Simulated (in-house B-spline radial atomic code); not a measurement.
# Ce⁵⁺: highest level by several methods

Aim: see how far minus the highest orbital energy of Ce⁵⁺ stands from its tabulated ionisation energy, method by method.

Method: scalar-relativistic (X2C), several functionals, spin-polarised; spherical all-electron atom at the radial basis limit. Code: in-house B-spline radial atomic code version 1.

### Step 1. The atom as given

* element: cerium (Z = 58)
* charge: +5
* electrons: 53
* configuration: [Kr] 4d10 5s2 5p5
* nucleus: Fermi, rms radius 4.877 fm

The outer shells:

[Kr] 4d10 5s2 5p5
```
[Kr] core
4d [↑↓][↑↓][↑↓][↑↓][↑↓]
5s [↑↓]
5p [↑↓][↑↓][↑ ]
```

Where spins are not typed, each open shell is filled with up spins first.

### Step 2. exchange-only LDA

Input settings:

```ini
Z = 58
electrons = 53.0
configuration = [Kr] 4d10 5s2 5p5
hamiltonian = x2c
method = lda,
spin_polarised = True
nucleus = fermi
rms_radius = 4.8771
mass_number = 140
atomic_mass = 139.905448433
speed_of_light = 137.035999084
```

From the run's result record (rounded, not every field):

```text
{
  "status": "converged",
  "scf [iteration, energy, orbital gradient]": [
    [1, -8823.99456036, 0.854],
    [2, -8834.68275518, 0.659],
    [3, -8841.42969038, 0.122],
    [4, -8841.74593553, 0.0249],
    [5, -8841.75629244, 0.0137],
    [6, -8841.76044542, 0.00271],
    [7, -8841.76051531, 6.14e-05],
    [8, -8841.76051535, 4.65e-06],
    [9, -8841.76051535, 2.21e-07]
  ],
  "energy [hartree]": {"total": -8841.76051535, "kinetic": 9490.31227921, "nuclear": -21442.6532214, "coulomb": 3307.69931961, "xc": -197.118892744},
  "orbitals [hartree, bohr; first row names the columns]": [
    ["name", "occ", "eps", "<r>", "<r^2>", "<1/r>", "r_max"],
    ["1s up", 1.0, -1476.9556, 0.023937, 0.00078831, 67.079, 0.014971],
    ["1s down", 1.0, -1476.9525, 0.023937, 0.0007883, 67.079, 0.014971],
    ["2s up", 1.0, -238.34445, 0.10472, 0.013001, 15.367, 0.089051],
    ["2s down", 1.0, -238.34259, 0.10472, 0.013001, 15.367, 0.089051],
    ["2p up", 3.0, -214.06964, 0.092042, 0.010357, 13.919, 0.071306],
    ["2p down", 3.0, -214.06697, 0.092043, 0.010357, 13.919, 0.071307],
    ["3s up", 1.0, -53.051975, 0.27878, 0.088935, 5.4714, 0.25518],
    ["3s down", 1.0, -53.049107, 0.27878, 0.088932, 5.4714, 0.25518],
    ["3p up", 3.0, -45.301302, 0.27662, 0.088791, 5.0513, 0.24946],
    ["3p down", 3.0, -45.298177, 0.27661, 0.088787, 5.0513, 0.24946],
    ["3d up", 5.0, -34.124158, 0.25382, 0.075961, 4.7587, 0.20514],
    ["3d down", 5.0, -34.121228, 0.25382, 0.075957, 4.7588, 0.20514],
    ["4s up", 1.0, -12.424541, 0.63576, 0.45621, 2.2656, 0.59274],
    ["4s down", 1.0, -12.418394, 0.63564, 0.45599, 2.2658, 0.59276],
    ["4p up", 3.0, -9.8747015, 0.67171, 0.51297, 2.0625, 0.61793],
    ["4p down", 3.0, -9.8679262, 0.67143, 0.51246, 2.0631, 0.61795],
    ["4d up", 5.0, -6.1685709, 0.73688, 0.62865, 1.7988, 0.64978],
    ["4d down", 5.0, -6.1596592, 0.73596, 0.62685, 1.8006, 0.6497],
    ["5s up", 1.0, -3.3690684, 1.439, 2.3126, 0.93573, 1.3341],
    ["5s down", 1.0, -3.3313702, 1.4379, 2.3105, 0.93742, 1.3316],
    ["5p up", 3.0, -2.6601709, 1.6047, 2.8842, 0.8228, 1.4732],
    ["5p down", 2.0, -2.621562, 1.6063, 2.8921, 0.8226, 1.4715]
  ],
  "sum_r [bohr^k]": {"-1": 378.1355, "1": 29.1336, "2": 30.88554},
  "radius_at_0.001 [bohr]": 3.182,
  "radius_enclosing [bohr]": {"0.5": 0.3572, "0.9": 1.298, "0.99": 2.302},
  "slater [hartree]": {
    "F0(5s up,5s up)": 0.62395,
    "F0(5s up,5s down)": 0.62419,
    "F0(5s up,5p up)": 0.58841,
    "G1(5s up,5p up)": 0.3993,
    "F0(5s up,5p down)": 0.58813,
    "F0(5s down,5s down)": 0.62442,
    "F0(5s down,5p up)": 0.58858,
    "F0(5s down,5p down)": 0.5883,
    "G1(5s down,5p down)": 0.39873,
    "F0(5p up,5p up)": 0.55968,
    "F2(5p up,5p up)": 0.30453,
    "F0(5p up,5p down)": 0.55942,
    "F2(5p up,5p down)": 0.30417,
    "F0(5p down,5p down)": 0.55915,
    "F2(5p down,5p down)": 0.30382
  }
}
```

Run time: 0.17 s. Hardware: 1 thread, shared host.

radius_at_0.001 is where the density falls to 0.001 electrons per bohr³.

Radial density 4πr²n(r) and radial functions P(r) = rR(r):

| r (bohr) | 4πr²n | 5s down | 5p down |
| --- | --- | --- | --- |
| 0.00221 | 13.29 | 0.0840 | 0.0036 |
| 0.00334 | 23.05 | 0.1099 | 0.0071 |
| 0.00504 | 37.53 | 0.1382 | 0.0140 |
| 0.00762 | 55.76 | 0.1631 | 0.0274 |
| 0.0115 | 72.05 | 0.1714 | 0.0519 |
| 0.0174 | 77.10 | 0.1414 | 0.0937 |
| 0.0263 | 69.22 | 0.0484 | 0.1545 |
| 0.0397 | 69.58 | -0.1068 | 0.2183 |
| 0.0600 | 92.80 | -0.2474 | 0.2298 |
| 0.0907 | 95.15 | -0.1993 | 0.0996 |
| 0.137 | 73.34 | 0.1257 | -0.1785 |
| 0.207 | 86.15 | 0.3808 | -0.3394 |
| 0.313 | 54.12 | 0.0132 | -0.0167 |
| 0.473 | 31.80 | -0.5453 | 0.4787 |
| 0.714 | 30.92 | -0.1143 | 0.2210 |
| 1.08 | 11.27 | 0.8427 | -0.6472 |
| 1.63 | 6.071 | 0.8759 | -0.9068 |
| 2.46 | 1.075 | 0.2972 | -0.4243 |
| 3.72 | 0.02138 | 0.0287 | -0.0639 |
| 5.62 | 2.056e-05 | 0.0005 | -0.0021 |

On the record's full grid the radial density has clear maxima near r = 0.017, 0.074, 0.21, 0.58 bohr.

X-ray form factor of the spherical density:

| sinθ/λ (1/Å) | f (electrons) |
| --- | --- |
| 0 | 53.000 |
| 0.1 | 50.855 |
| 0.2 | 45.712 |
| 0.3 | 39.977 |
| 0.4 | 35.045 |
| 0.6 | 27.742 |
| 0.8 | 22.511 |
| 1 | 18.919 |
| 1.4 | 14.623 |
| 1.8 | 11.336 |
| 2.5 | 7.159 |
| 4 | 4.359 |
| 6 | 2.519 |

### Step 3. PBE

Changes to the settings of step 2:

```diff
@@ -4,3 +4,3 @@
 hamiltonian = x2c
-method = lda,
+method = pbe,pbe
 spin_polarised = True
```

From the record:

```text
{
  "status": "converged",
  "scf [iteration, energy, orbital gradient]": [
    [1, -8836.13773571, 0.864],
    [2, -8847.25901836, 0.618],
    [3, -8853.80077483, 0.123],
    [4, -8854.12534502, 0.0309],
    [5, -8854.13652432, 0.0138],
    [6, -8854.14097254, 0.00247],
    [7, -8854.14102432, 5.83e-05],
    [8, -8854.14102434, 1.19e-05],
    [9, -8854.14102434, 3.49e-07]
  ],
  "energy [hartree]": {"total": -8854.14102434, "kinetic": 9502.65175267, "nuclear": -21456.8526928, "coulomb": 3309.6939941, "xc": -209.634078331},
  "orbitals [hartree, bohr; first row names the columns]": [
    ["name", "occ", "eps", "<r>"],
    ["1s up", 1.0, -1478.7157, 0.023914],
    ["1s down", 1.0, -1478.7128, 0.023914],
    ["2s up", 1.0, -238.6614, 0.10463],
    ["2s down", 1.0, -238.65993, 0.10463],
    ["2p up", 3.0, -214.23279, 0.092009],
    ["2p down", 3.0, -214.23028, 0.092009],
    ["3s up", 1.0, -53.200107, 0.27835],
    ["3s down", 1.0, -53.19771, 0.27834],
    ["3p up", 3.0, -45.404073, 0.27631],
    ["3p down", 3.0, -45.401312, 0.2763],
    ["3d up", 5.0, -34.202793, 0.25364],
    ["3d down", 5.0, -34.200137, 0.25364],
    ["4s up", 1.0, -12.525254, 0.63516],
    ["4s down", 1.0, -12.520041, 0.63514],
    ["4p up", 3.0, -9.9622587, 0.67097],
    ["4p down", 3.0, -9.9569168, 0.67082],
    ["4d up", 5.0, -6.2401556, 0.73584],
    ["4d down", 5.0, -6.233331, 0.73508],
    ["5s up", 1.0, -3.4210108, 1.4382],
    ["5s down", 1.0, -3.3852077, 1.4373],
    ["5p up", 3.0, -2.7112232, 1.6009],
    ["5p down", 2.0, -2.6745299, 1.6032]
  ],
  "sum_r [bohr^k]": {"-1": 378.404, "1": 29.0951, "2": 30.76761}
}
```

It took 0.19 s on 1 thread, shared host.

### Step 4. revTPSS

Changes to the settings of step 3:

```diff
@@ -4,3 +4,3 @@
 hamiltonian = x2c
-method = pbe,pbe
+method = revtpss,revtpss
 spin_polarised = True
```

From the record:

```text
{
  "status": "converged",
  "scf [iteration, energy, orbital gradient]": [
    [1, -8852.96524326, 0.0924],
    [2, -8852.96928088, 0.00219],
    [3, -8852.96935019, 0.000758],
    [4, -8852.96935234, 0.00031],
    [5, -8852.96935249, 4.32e-05],
    [6, -8852.96935251, 1.35e-05],
    [7, -8852.96935252, 1.83e-06],
    [8, -8852.96935252, 9.45e-08]
  ],
  "energy [hartree]": {"total": -8852.96935252, "kinetic": 9500.92935912, "nuclear": -21454.2894854, "coulomb": 3308.82807767, "xc": -208.437303865},
  "orbitals [hartree, bohr; first row names the columns]": [
    ["name", "occ", "eps", "<r>"],
    ["1s up", 1.0, -1480.0467, 0.023904],
    ["1s down", 1.0, -1480.0441, 0.023904],
    ["2s up", 1.0, -238.84966, 0.1046],
    ["2s down", 1.0, -238.84836, 0.1046],
    ["2p up", 3.0, -214.25427, 0.092028],
    ["2p down", 3.0, -214.25176, 0.092028],
    ["3s up", 1.0, -53.309416, 0.27815],
    ["3s down", 1.0, -53.307485, 0.27815],
    ["3p up", 3.0, -45.453527, 0.27626],
    ["3p down", 3.0, -45.451024, 0.27626],
    ["3d up", 5.0, -34.215412, 0.2537],
    ["3d down", 5.0, -34.212695, 0.25369],
    ["4s up", 1.0, -12.572761, 0.63526],
    ["4s down", 1.0, -12.568806, 0.63535],
    ["4p up", 3.0, -9.9906236, 0.67106],
    ["4p down", 3.0, -9.9866259, 0.67101],
    ["4d up", 5.0, -6.2461318, 0.7359],
    ["4d down", 5.0, -6.2398378, 0.73513],
    ["5s up", 1.0, -3.4348123, 1.4428],
    ["5s down", 1.0, -3.3933933, 1.4419],
    ["5p up", 3.0, -2.7205512, 1.6007],
    ["5p down", 2.0, -2.6791229, 1.6039]
  ],
  "sum_r [bohr^k]": {"-1": 378.3582, "1": 29.10678, "2": 30.78638}
}
```

It took 0.29 s on 1 thread, shared host.

Meta-GGA runs start from a PBE run whose iterations are not counted.

### Step 5. M06-L

Changes to the settings of step 4:

```diff
@@ -4,3 +4,3 @@
 hamiltonian = x2c
-method = revtpss,revtpss
+method = m06l
 spin_polarised = True
```

From the record:

```text
{
  "status": "converged",
  "warnings": ["states collapsed into the nucleus by a negative tau potential were left out of the aufbau"],
  "scf [iteration, energy, orbital gradient]": [
    [1, -8854.31384067, 0.247],
    [2, -8854.34426323, 0.00338],
    [3, -8854.34432684, 0.00163],
    [4, -8854.3443385, 0.000887],
    [5, -8854.34434257, 0.000215],
    [6, -8854.34434269, 3.82e-05],
    [7, -8854.3443427, 1.24e-05],
    [8, -8854.3443427, 1.47e-05],
    [9, -8854.3443427, 1.21e-05],
    [10, -8854.34434271, 8.2e-06],
    [11, -8854.3443427, 1.03e-05],
    [12, -8854.3443427, 5.92e-05],
    [13, -8854.34434271, 1.04e-05],
    [14, -8854.34434269, 2.55e-05],
    [15, -8854.34434267, 3.65e-05],
    [16, -8854.34434267, 3.73e-05],
    [17, -8854.3443427, 2.81e-05],
    [18, -8854.34434269, 2.3e-05],
    [19, -8854.3443427, 1.24e-05],
    [20, -8854.3443427, 3.1e-05],
    [21, -8854.3443427, 1.6e-05],
    [22, -8854.3443427, 1.71e-05],
    [23, -8854.3443427, 1.4e-05],
    [24, -8854.34434271, 1.71e-05],
    [25, -8854.34434271, 1.64e-05],
    [26, -8854.34434271, 1.71e-05],
    [27, -8854.3443427, 1.32e-05],
    [28, -8854.3443427, 1.14e-05],
    [29, -8854.3443427, 1.26e-05],
    [30, -8854.3443427, 1.41e-05],
    [31, -8854.3443427, 1.58e-05],
    [32, -8854.3443427, 1.52e-05],
    [33, -8854.3443427, 1.49e-05],
    [34, -8854.3443427, 1.84e-05],
    [35, -8854.3443427, 1.13e-05],
    [36, -8854.3443427, 1.17e-05],
    [37, -8854.34434271, 6.13e-06],
    [38, -8854.34434271, 1.47e-05],
    [39, -8854.34434271, 1.07e-05],
    [40, -8854.34434271, 1.33e-05],
    [41, -8854.34434271, 1.58e-05],
    [42, -8854.34434271, 7.77e-06],
    [43, -8854.34434271, 8.26e-06],
    [44, -8854.3443427, 1.02e-05],
    [45, -8854.34434271, 1.45e-05],
    "... 22 more rows left out ..."
  ],
  "energy [hartree]": {"total": -8854.3443427, "kinetic": 9501.96663252, "nuclear": -21455.5246566, "coulomb": 3309.10409634, "xc": -209.89041498},
  "orbitals [hartree, bohr; first row names the columns]": [
    ["name", "occ", "eps", "<r>"],
    ["1s up", 1.0, -1480.9727, 0.023916],
    ["1s down", 1.0, -1480.9691, 0.023916],
    ["2s up", 1.0, -239.89918, 0.10454],
    ["2s down", 1.0, -239.89772, 0.10454],
    ["2p up", 3.0, -215.10723, 0.092029],
    ["2p down", 3.0, -215.10392, 0.092029],
    ["3s up", 1.0, -53.833889, 0.27743],
    ["3s down", 1.0, -53.831923, 0.27743],
    ["3p up", 3.0, -45.853023, 0.27577],
    ["3p down", 3.0, -45.850006, 0.27577],
    ["3d up", 5.0, -34.453779, 0.25361],
    ["3d down", 5.0, -34.450146, 0.25361],
    ["4s up", 1.0, -12.785986, 0.63462],
    ["4s down", 1.0, -12.780256, 0.6349],
    ["4p up", 3.0, -10.145629, 0.67022],
    ["4p down", 3.0, -10.141007, 0.67042],
    ["4d up", 5.0, -6.3112788, 0.73515],
    ["4d down", 5.0, -6.3063143, 0.73467],
    ["5s up", 1.0, -3.4361393, 1.4461],
    ["5s down", 1.0, -3.3849455, 1.4444],
    ["5p up", 3.0, -2.7134755, 1.6034],
    ["5p down", 2.0, -2.6614335, 1.6094]
  ],
  "sum_r [bohr^k]": {"-1": 378.3772, "1": 29.11475, "2": 30.81641}
}
```

It took 1.4 s on 1 thread, shared host.

### Step 6. PW91

Changes to the settings of step 5:

```diff
@@ -4,3 +4,3 @@
 hamiltonian = x2c
-method = m06l
+method = pw91,pw91
 spin_polarised = True
```

From the record:

```text
{
  "status": "converged",
  "scf [iteration, energy, orbital gradient]": [
    [1, -8837.22838409, 0.864],
    [2, -8848.32772687, 0.622],
    [3, -8854.92058772, 0.123],
    [4, -8855.24433252, 0.0298],
    [5, -8855.25528115, 0.0138],
    [6, -8855.25968909, 0.00248],
    [7, -8855.25974149, 5.1e-05],
    [8, -8855.25974151, 9.81e-06],
    [9, -8855.25974151, 3.26e-07]
  ],
  "energy [hartree]": {"total": -8855.25974151, "kinetic": 9503.78898967, "nuclear": -21458.3094196, "coulomb": 3310.02812097, "xc": -210.767432509},
  "orbitals [hartree, bohr; first row names the columns]": [
    ["name", "occ", "eps", "<r>"],
    ["1s up", 1.0, -1478.8826, 0.023914],
    ["1s down", 1.0, -1478.8796, 0.023914],
    ["2s up", 1.0, -238.69246, 0.10463],
    ["2s down", 1.0, -238.69096, 0.10463],
    ["2p up", 3.0, -214.27661, 0.092001],
    ["2p down", 3.0, -214.2741, 0.092001],
    ["3s up", 1.0, -53.207055, 0.27837],
    ["3s down", 1.0, -53.204609, 0.27837],
    ["3p up", 3.0, -45.414817, 0.27631],
    ["3p down", 3.0, -45.412026, 0.27631],
    ["3d up", 5.0, -34.212902, 0.25364],
    ["3d down", 5.0, -34.210225, 0.25363],
    ["4s up", 1.0, -12.527027, 0.63513],
    ["4s down", 1.0, -12.521682, 0.6351],
    ["4p up", 3.0, -9.964945, 0.67095],
    ["4p down", 3.0, -9.959408, 0.67079],
    ["4d up", 5.0, -6.2437301, 0.73582],
    ["4d down", 5.0, -6.2366882, 0.73507],
    ["5s up", 1.0, -3.424282, 1.4375],
    ["5s down", 1.0, -3.3896022, 1.4366],
    ["5p up", 3.0, -2.7137961, 1.6006],
    ["5p down", 2.0, -2.6782368, 1.6028]
  ],
  "sum_r [bohr^k]": {"-1": 378.4293, "1": 29.09146, "2": 30.76121}
}
```

Wall time 0.18 s (1 thread, shared host).

### Step 7. Hartree-Fock

Changes to the settings of step 6:

```diff
@@ -4,3 +4,3 @@
 hamiltonian = x2c
-method = pw91,pw91
+method = hf
 spin_polarised = True
```

From the record:

```text
{
  "status": "converged",
  "scf [iteration, energy, orbital gradient]": [
    [1, -8833.42979833, 0.872],
    [2, -8848.01578925, 0.471],
    [3, -8851.11144531, 0.134],
    [4, -8851.39305122, 0.0419],
    [5, -8851.42045666, 0.0151],
    [6, -8851.42463336, 0.00111],
    [7, -8851.42465037, 0.000396],
    [8, -8851.42465177, 2.91e-05],
    [9, -8851.42465177, 1.88e-06],
    [10, -8851.42465177, 3.08e-07]
  ],
  "energy [hartree]": {"total": -8851.42465177, "kinetic": 9501.10491027, "nuclear": -21453.943475, "coulomb": 3308.07814771, "exact_exchange": -206.664234774},
  "orbitals [hartree, bohr; first row names the columns]": [
    ["name", "occ", "eps", "<r>"],
    ["1s up", 1.0, -1495.7724, 0.023907],
    ["1s down", 1.0, -1495.7663, 0.023907],
    ["2s up", 1.0, -245.42836, 0.1045],
    ["2s down", 1.0, -245.4252, 0.1045],
    ["2p up", 3.0, -220.01576, 0.092044],
    ["2p down", 3.0, -220.00953, 0.092045],
    ["3s up", 1.0, -56.370277, 0.2771],
    ["3s down", 1.0, -56.363749, 0.2771],
    ["3p up", 3.0, -48.074929, 0.27526],
    ["3p down", 3.0, -48.065667, 0.27528],
    ["3d up", 5.0, -36.173006, 0.25281],
    ["3d down", 5.0, -36.16867, 0.25281],
    ["4s up", 1.0, -13.913032, 0.63426],
    ["4s down", 1.0, -13.896756, 0.63445],
    ["4p up", 3.0, -11.078462, 0.6697],
    ["4p down", 3.0, -11.059644, 0.67082],
    ["4d up", 5.0, -6.8375452, 0.73671],
    ["4d down", 5.0, -6.8259443, 0.73528],
    ["5s up", 1.0, -3.8299477, 1.4533],
    ["5s down", 1.0, -3.6947629, 1.453],
    ["5p up", 3.0, -2.9476779, 1.6099],
    ["5p down", 2.0, -2.8845854, 1.6152]
  ],
  "sum_r [bohr^k]": {"-1": 378.3449, "1": 29.1595, "2": 30.98857}
}
```

Wall time 0.25 s (1 thread, shared host).

### Step 8. Results

| method | rung | total energy (hartree) | −ε highest (eV) | −ε less tabulated (eV) |
| --- | --- | --- | --- | --- |
| exchange-only LDA | LDA | -8841.7605 | 71.336 (5p down) | -6.264 |
| PBE | GGA | -8854.1410 | 72.778 (5p down) | -4.822 |
| PW91 | GGA | -8855.2597 | 72.879 (5p down) | -4.721 |
| revTPSS | meta-GGA | -8852.9694 | 72.903 (5p down) | -4.697 |
| M06-L | meta-GGA | -8854.3443 | 72.421 (5p down) | -5.179 |
| Hartree-Fock | Hartree-Fock | -8851.4247 | 78.494 (5p down) | +0.894 |

What this shows: The tabulated ionisation energy is 77.6 ± 1.2 eV (semi-empirical; NIST Atomic Spectra Database). Hartree-Fock comes nearest (+0.894 eV) and exchange-only LDA is farthest (-6.264 eV, 8.1 %). Mean absolute error by rung: LDA 6.26 eV, GGA 4.77 eV, meta-GGA 4.94 eV, Hartree-Fock 0.89 eV. Relativistic terms that these runs lack can be as large as the gaps between close methods, so the nearest may be so by luck. PBE is off by -4.822 eV. Spin-orbit coupling is left out. Open shells are averaged (over orientations, and over spins where the run is restricted), while tables refer to the lowest levels. The semilocal levels all lie too high, since self-interaction spoils the long-range potential; for them −ε is no ionisation energy.

Members of this set that are not shown: 4 used exact exchange with fractional occupations of an open shell, which is unsound here.

Cost against accuracy (CPU time on one thread of a shared host; * marks runs that also wrote radial tables):

| method | CPU time | miss (eV) |
| --- | --- | --- |
| exchange-only LDA* | 0.17 s | -6.264 |
| PW91 | 0.18 s | -4.721 |
| PBE* | 0.19 s | -4.822 |
| Hartree-Fock | 0.25 s | +0.894 |
| revTPSS | 0.29 s | -4.697 |
| M06-L | 1.4 s | -5.179 |
